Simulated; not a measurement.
# ClH3InNO: the cost of one run

Program: the Python package of the program. The levels of theory stand in the script. These are calculated values, not measurements.

## (1) The structure

Bond lengths: N1–In2 2.048 Å, In2–O3 1.950 Å, In2–Cl4 2.297 Å, N1–H5 1.016 Å, N1–H6 1.017 Å, O3–H7 0.957 Å. Angles: N1–In2–O3 116.5°, N1–In2–Cl4 128.5°, O3–In2–Cl4 114.6°, In2–N1–H5 107.0°, In2–N1–H6 111.2°, H5–N1–H6 107.5°, In2–O3–H7 113.5°.

clh3inno.xyz, read by the script:

```xyz
7

N     0.16150    1.45317    0.84327
In   -0.07219   -0.45180    0.12773
O    -0.60424   -0.62054   -1.74057
Cl   -0.00227   -2.43393    1.28540
H     0.32700    2.05425    0.04064
H     0.97490    1.52094    1.44931
H    -0.78471   -1.52208   -2.00579
```

## (2) Script

Input file clh3inno.py:

```python
'''One geometry of ClH3InNO, method by method.'''

from dataclasses import dataclass
import warnings

import dft as az


@dataclass
class Options:
    basis_set: str = 'def2-SVP'


opts = Options()

warnings.simplefilter('ignore', az.DeckWarning)

clh3inno = az.Crystal.molecule_from_extxyz('clh3inno.xyz')

job = clh3inno.calculation().basis(gaussian=opts.basis_set)

methods = ['mp2', 'ccsd', 'ccsd_t']
reports = [job.correlation(m).run(threads=1).report for m in methods]
print(f'Hartree-Fock reference {reports[0]["reference_energy_ev"] / 27.211386246:.6f} Ha')
best = reports[-1]['free_energy_ev'] - reports[-1]['reference_energy_ev']
for method, each in zip(methods, reports):
    gained = each['free_energy_ev'] - each['reference_energy_ev']
    print(f'{method:8s} total {each["free_energy_ev"] / 27.211386246:.6f} Ha  correlation {gained:9.4f} eV  ({100 * gained / best:.1f} % of the last)')
```

## (3) The input behind the calls

The engine receives this input (first run):

```yaml
crystal:
  periodic: [false, false, false]
  atoms:
    - { symbol: "N", position_ang: [0.1615, 1.45317, 0.84327] }
    - { symbol: In, position_ang: [-0.07219, -0.4518, 0.12773] }
    - { symbol: O, position_ang: [-0.60424, -0.62054, -1.74057] }
    - { symbol: Cl, position_ang: [-0.00227, -2.43393, 1.2854] }
    - { symbol: H, position_ang: [0.327, 2.05425, 0.04064] }
    - { symbol: H, position_ang: [0.9749, 1.52094, 1.44931] }
    - { symbol: H, position_ang: [-0.78471, -1.52208, -2.00579] }
basis:
  gaussian:
    orbitals: def2-SVP
correlation:
  method: mp2
```

## (4) Launch

Command:

```console
python clh3inno.py
```

What time and memory should one allow on 1 thread of Arm Neoverse V2, shared host?

About 17 s, with a peak of 0.37 GiB.
